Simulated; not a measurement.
# Cd2As3: one candidate structure, part 4 of 4

Where does Cd2As3 go from the start given, A-type sesquioxide type (P-3m1, No. 164)?

DFT PBE, scalar-relativistic, plane waves, PAW.

## 5. Changed: occupations.method tetrahedron_uncorrected, width left out

input.yaml reads:

```yaml
crystal:
  lattice:
    - [4.227403157, 0.0, 0.0]
    - [-2.1137015785, 3.661038526, 0.0]
    - [0.0, 0.0, 7.4363229915]
  atoms:
    - { symbol: Cd, position: [0.3333333333, 0.6666666667, 0.3798164913] }
    - { symbol: Cd, position: [0.6666666667, 0.3333333333, 0.6201835087] }
    - { symbol: As, position: [0.0, 0.0, 0.0] }
    - { symbol: As, position: [0.3333333333, 0.6666666667, 0.8072966441] }
    - { symbol: As, position: [0.6666666667, 0.3333333333, 0.1927033559] }
basis:
  ecutwfc: 420
kpoints:
  mp_grid: { grid: [12, 12, 6] }
hamiltonian:
  xc: pbe
scf:
  occupations: { method: tetrahedron_uncorrected }
output:
  forces: true
  eigenvalues: true
  stress: true
```

Command:

```
> dft run input.yaml --threads 1 --pin off --max-ram 2560MiB --backend cpu --events-out ev --progress --plain --runs-dir out
```

Output, cut to the lines that bear on the results:

```text
Warning: RAYON_NUM_THREADS=1 ignored (pool sized by the plan → 1); use --threads N
[...]
Pseudopotentials: kind: paw
Pseudopotential: Cd, paw, valence charge 20, recommended cutoff 420 eV (normal), Cd.paw
Pseudopotential: As, paw, valence charge 15, recommended cutoff 420 eV (normal), As.paw
Functional definition: PBE
[...]
Crystal: 5 atoms, lattice volume = 115.090 Å³
[...]
  atom   2  Cd     0.00000000     0.00000000     0.01508406
  atom   3  As     0.00000000     0.00000000     0.00000000
  atom   4  As    -0.00000000    -0.00000000    -0.00774754
  atom   5  As    -0.00000000     0.00000000     0.00774754
[...]
--- Stress (GPa, compression-positive) ---
        0.094508      -0.000000      -0.000000
        0.000000       0.094508      -0.000000
       -0.000000      -0.000000       0.035769
  P = ⅓ Tr σ = 0.0749 GPa (0.749 kbar)
--- Band table (eV; the first three rows and the last of 100) ---
[...]
```

It took 25 s on 1 thread of Arm Neoverse V2, shared host; peak memory 0.62 GiB.

```csv
run,ending,energy change,pressure (GPa),gap (eV),force (eV/Å),cycles,time
step 4,converged,0,0.0,0.00,0.00,-,3.2 min
variant,converged,+14.4 meV/atom (σ→0),0.1,0.00,0.02,8,25 s
```

Changing the smearing moves the energy by +14.4 meV/atom (σ→0 values).

## 6. Results

The summary covers parts 1 to 4. Changes of volume or cell count from the first structure of part 1.

Formation energies count from the elements, computed with the same settings in runs not shown here.

| quantity | value |
| --- | --- |
| cell | a = 4.227 Å, b = 4.227 Å, c = 7.436 Å, α = 90.00°, β = 90.00°, γ = 120.00° |
| space group | P-3m1 (No. 164) |
| volume | 23.02 Å³/atom |
| gap on the mesh | none (metal) |
| formation energy from the elements | +0.127 eV/atom |

What this shows: The space group stayed P-3m1, and from the first guess the volume went from 21.53 to 23.02 Å³/atom. The formation energy of +0.13 eV/atom is positive, so the elements lie lower than this structure; another structure of the compound can lie lower.
